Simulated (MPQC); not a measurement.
**One shape, several levels: BeF2 (SMILES [F][Be][F])**

Wanted: a comparison of 6 runs (HF/STO-3G, HF/def2-SVP, PBE/def2-SVP, B3LYP/6-31G*, B3LYP/6-311G(2df,2pd), MP2/def2-TZVP) of BeF2. 

Program for the calculation: MPQC 2.3.1.

5 further runs of the same task are left out: 5 set aside as unsound or not needed.

## (1) The system as given

The species is BeF2 (3 atoms), meant as a singlet with charge 0. SMILES: `[F][Be][F]`. The shape comes from GFN2-xTB, which is rough for such elements, and wasn't checked as a minimum.

Bond lengths: Be1–F2 1.369 Å, Be1–F3 1.369 Å. Angles: F2–Be1–F3 179.6°.

## (2) Energy and gradient at HF/STO-3G (run 1)

mol.in

```
% emacs should use -*- KeyVal -*- mode
molecule<Molecule>: (
  symmetry = c1
  unit = angstrom
  { atoms geometry } = {
    Be [ -0.002860 -0.001640 -0.000220 ]
    F  [ -0.015000 -0.019520 1.368760 ]
    F  [ 0.017860 0.021150 -1.368540 ]
  }
)
basis<GaussianBasisSet>: (
  name = "STO-3G"
  molecule = $:molecule
  basisdir = "."
  puream = yes
)
mpqc: (
  checkpoint = no
  savestate = no
  restart = no
  do_energy = yes
  do_gradient = yes
  optimize = no
  mole<CLHF>: (
    molecule = $:molecule
    basis = $:basis
    total_charge = 0
    memory = 1000000000
    print_evals = yes
    print_npa = yes
    maxiter = 120
    value_accuracy = 1e-08
    guess_wavefunction<CLHF>: (
      molecule = $:molecule
      total_charge = 0
      memory = 1000000000
      value_accuracy = 1e-3
      basis<GaussianBasisSet>: (
        name = "STO-2G"
        molecule = $:molecule
      )
    )
  )
)
```

The basis set STO-3G is read from a file made from the Basis Set Exchange's data (not shown).

On the command line:

```console
$ mpqc -o mol.out mol.in
```

The program printed:

```text
MPQC: Massively Parallel Quantum Chemistry
[...]
      CLSCF::init: total charge = 0
[...]
      nbasis = 15
[...]
      iter     1 energy = -203.8031183261 delta = 5.56376e-01
[...]
  LUMO is    12   A =   0.328096
  total scf energy = -210.6417798966
[...]
Value of the MolecularEnergy: -210.6417798966
  Gradient of the MolecularEnergy:
      1   -0.0004166830
      2   -0.0002361777
      3   -0.0003169582
      4   -0.0002006789
      5   -0.0003884423
      6    0.0342678446
      7    0.0006173619
      8    0.0006246200
      9   -0.0339508864
  Function Parameters:
    value_accuracy    = 7.126364e-09 (1.000000e-08) (computed)
[...]
      symmetry = c1
[...]
```

Wall time 0.12 s (1 thread of Arm Neoverse V2, shared host).

## (3) Energy and forces at HF/def2-SVP (run 2)

mol.in: that of step 2 with these lines changed.

```diff
@@ -1,2 +1,2 @@
-% emacs should use -*- KeyVal -*- mode
+% BeF2
 molecule<Molecule>: (
@@ -5,5 +5,5 @@
   { atoms geometry } = {
-    Be [ -0.002860 -0.001640 -0.000220 ]
-    F  [ -0.015000 -0.019520 1.368760 ]
-    F  [ 0.017860 0.021150 -1.368540 ]
+    Be [ -0.002860    -0.001640    -0.000220 ]
+    F  [ -0.015000    -0.019520     1.368760 ]
+    F  [ 0.017860     0.021150    -1.368540 ]
   }
@@ -11,3 +11,3 @@
 basis<GaussianBasisSet>: (
-  name = "STO-3G"
+  name = "def2-SVP"
   molecule = $:molecule
@@ -38,3 +38,3 @@
       basis<GaussianBasisSet>: (
-        name = "STO-2G"
+        name = "STO-3G"
         molecule = $:molecule
```

The basis set def2-SVP is read from a file made from the Basis Set Exchange's data (not shown).

On the command line:

```console
$ mpqc -o mol.out mol.in
```

The program printed:

```text
MPQC: Massively Parallel Quantum Chemistry
[...]
      CLSCF::init: total charge = 0
[...]
      nbasis = 15
[...]
      iter     1 energy = -210.1219101282 delta = 5.56195e-01
[...]
  LUMO is    12   A =   0.065029
  total scf energy = -213.4852936115
[...]
Value of the MolecularEnergy: -213.4852936115
  Gradient of the MolecularEnergy:
      1   -0.0002254804
      2   -0.0001260807
      3   -0.0003873591
      4    0.0002406324
      5    0.0002209438
      6   -0.0104116713
      7   -0.0000151520
      8   -0.0000948630
      9    0.0107990305
  Function Parameters:
    value_accuracy    = 7.212971e-09 (1.000000e-08) (computed)
[...]
      symmetry = c1
[...]
```

Wall time 0.34 s (1 thread of Arm Neoverse V2, shared host).

Run 3 isn't shown in full; the table further down has it.

## (4) Energy and gradient at B3LYP/6-31G(d) (spherical functions) (run 4)

run.in

```
% emacs should use -*- KeyVal -*- mode
molecule<Molecule>: (
   symmetry = c1
   unit = angstrom
   { atoms geometry } = {
      Be [ -0.002860      -0.001640      -0.000220 ]
      F  [ -0.015000      -0.019520       1.368760 ]
      F  [ 0.017860       0.021150      -1.368540 ]
   }
)
basis<GaussianBasisSet>: (
   name = "6-31G*"
   molecule = $:molecule
   basisdir = "."
   puream = yes
)
mpqc: (
   checkpoint = no
   savestate = no
   restart = no
   do_energy = yes
   do_gradient = yes
   optimize = no
   mole<CLKS>: (
      molecule = $:molecule
      basis = $:basis
      total_charge = 0
      memory = 1000000000
      print_evals = yes
      print_npa = yes
      maxiter = 120
      value_accuracy = 1e-08
      functional<StdDenFunctional>: ( name = "B3LYP" )
      integrator<RadialAngularIntegrator>: ( grid = xfine )
      guess_wavefunction<CLHF>: (
         molecule = $:molecule
         total_charge = 0
         memory = 1000000000
         value_accuracy = 1e-3
         basis<GaussianBasisSet>: (
            name = "MINI (Huzinaga)"
            molecule = $:molecule
         )
      )
   )
)
```

The basis set 6-31G* is read from a file made from the Basis Set Exchange's data (not shown).

On the command line:

```console
$ mpqc -o run.out run.in
```

The program printed:

```text
MPQC: Massively Parallel Quantum Chemistry
[...]
      CLSCF::init: total charge = 0
[...]
      nbasis = 12
[...]
      iter     1 energy = -211.8894669246 delta = 7.43990e-01
[...]
  Integrated electron density error = 0.025416763603
  iter     1 energy = -214.1452058045 delta = 1.64378e-01
  Integrated electron density error = -0.000571520391
  iter     2 energy = -213.9622684616 delta = 5.45949e-02
[...]
  Integrated electron density error = -0.000010245952
  iter    10 energy = -214.5889708835 delta = 4.03075e-06
  Integrated electron density error = -0.000010245956
  iter    11 energy = -214.5889708835 delta = 2.90764e-07
  Integrated electron density error = -0.000010245954
  iter    12 energy = -214.5889708835 delta = 8.56849e-08
[...]
  LUMO is    12   A =   0.002222
  total scf energy = -214.5889708835
[...]
  Integrated electron density error = -0.000010249418
  Total Gradient:
[...]
Value of the MolecularEnergy: -214.5889708835
  Gradient of the MolecularEnergy:
      1   -0.0001545567
      2   -0.0000873457
      3   -0.0003602416
      4    0.0002257715
      5    0.0002265127
      6   -0.0109199592
      7   -0.0000712148
      8   -0.0001391669
      9    0.0112802007
  Closed Shell Kohn-Sham (CLKS) Parameters:
    Function Parameters:
[...]
        symmetry = c1
[...]
```

It took 5.4 s on 1 thread of Arm Neoverse V2, shared host.

Run 5 isn't shown in full; the table further down has it.

## (5) Energy and gradient at MP2/def2-TZVP (run 6)

job.in

```
% BeF2
molecule<Molecule>: (
  symmetry = c1
  unit = angstrom
  { atoms geometry } = {
    Be [ -0.002860      -0.001640      -0.000220 ]
    F  [ -0.015000      -0.019520       1.368760 ]
    F  [ 0.017860       0.021150      -1.368540 ]
  }
)
basis<GaussianBasisSet>: (
  name = "def2-TZVP"
  molecule = $:molecule
  basisdir = "."
  puream = yes
)
mpqc: (
  checkpoint = no
  savestate = no
  restart = no
  do_energy = yes
  do_gradient = yes
  optimize = no
  mole<MBPT2>: (
    molecule = $:molecule
    basis = $:basis
    memory = 1000000000
    method = mp
    nfzc = 2
    reference<CLHF>: (
      molecule = $:molecule
      basis = $:basis
      total_charge = 0
      memory = 1000000000
      print_evals = yes
      maxiter = 120
      value_accuracy = 1e-08
      guess_wavefunction<CLHF>: (
        molecule = $:molecule
        total_charge = 0
        memory = 1000000000
        value_accuracy = 1e-3
        basis<GaussianBasisSet>: (
          name = "STO-2G"
          molecule = $:molecule
        )
      )
    )
  )
)
```

The basis set def2-TZVP is read from a file made from the Basis Set Exchange's data (not shown).

On the command line:

```console
$ mpqc job.in > job.out
```

The program printed:

```text
MPQC: Massively Parallel Quantum Chemistry
[...]
      CLSCF::init: total charge = 0
[...]
      nbasis = 15
[...]
      iter     1 energy = -203.8031183261 delta = 5.56376e-01
[...]
  LUMO is    12   A =   0.036903
  total scf energy = -213.7684696740
[...]
  MP2 correlation energy [au]:         -0.573718216833
  MP2 energy [au]:                   -214.342187890789
[...]
Value of the MolecularEnergy: -214.3421878908
  Gradient of the MolecularEnergy:
      1   -0.0001959218
      2   -0.0001095226
      3   -0.0003403381
      4    0.0002551655
      5    0.0002489905
      6   -0.0128827998
      7   -0.0000592436
      8   -0.0001394679
      9    0.0132231379
[...]
        symmetry = c1
[...]
```

Wall time 15 s (1 thread of Arm Neoverse V2, shared host); peak memory 0.49 GiB.

## (6) The series

```
run                               level   starting guess  integration grid  energy (Eh)  HOMO energy (eV)  LUMO energy (eV)  HOMO–LUMO gap (eV)  wall time
  1                           HF/STO-3G           STO-2G                 –  -210.641780            -11.87              8.93               20.79     0.12 s
  2                         HF/def2-SVP           STO-3G                 –  -213.485294            -17.16              1.77               18.93     0.34 s
  3                        PBE/def2-SVP            3-21G             xfine  -214.183514             -9.43             -1.20                8.23      4.5 s
  4  B3LYP/6-31G* (spherical functions)  MINI (Huzinaga)             xfine  -214.588971            -10.86              0.06               10.92      5.4 s
  5               B3LYP/6-311G(2df,2pd)    huckel STO-3G            coarse  -214.683058            -11.43             -0.73               10.70      5.7 s
  6                       MP2/def2-TZVP           STO-2G                 –  -214.342188            -17.19              1.00               18.19       15 s
```

## (7) Outcome

| quantity | value |
| --- | --- |
| run 6: total energy | -214.34219 Eh |
| run 6: HOMO energy (Hartree–Fock orbitals) | -17.19 eV |
| run 6: LUMO energy (Hartree–Fock orbitals) | 1.00 eV |
| run 6: HOMO–LUMO gap (Hartree–Fock orbitals) | 18.19 eV |
| run 6: correlation energy (2 core orbitals frozen) | -573.7 mEh |
| run 6: largest force on an atom | 0.680 eV/Å |

In words: Over runs 1, 2, 3, 4, 5 the HOMO–LUMO gap runs from 8.23 eV (PBE/def2-SVP) to 20.79 eV (HF/STO-3G). The two ends differ in method and basis. Totals of different functionals can't be ranked against each other. In run 1 the basis is minimal, so the values are rough. All runs together took 31 s, the longest 15 s.
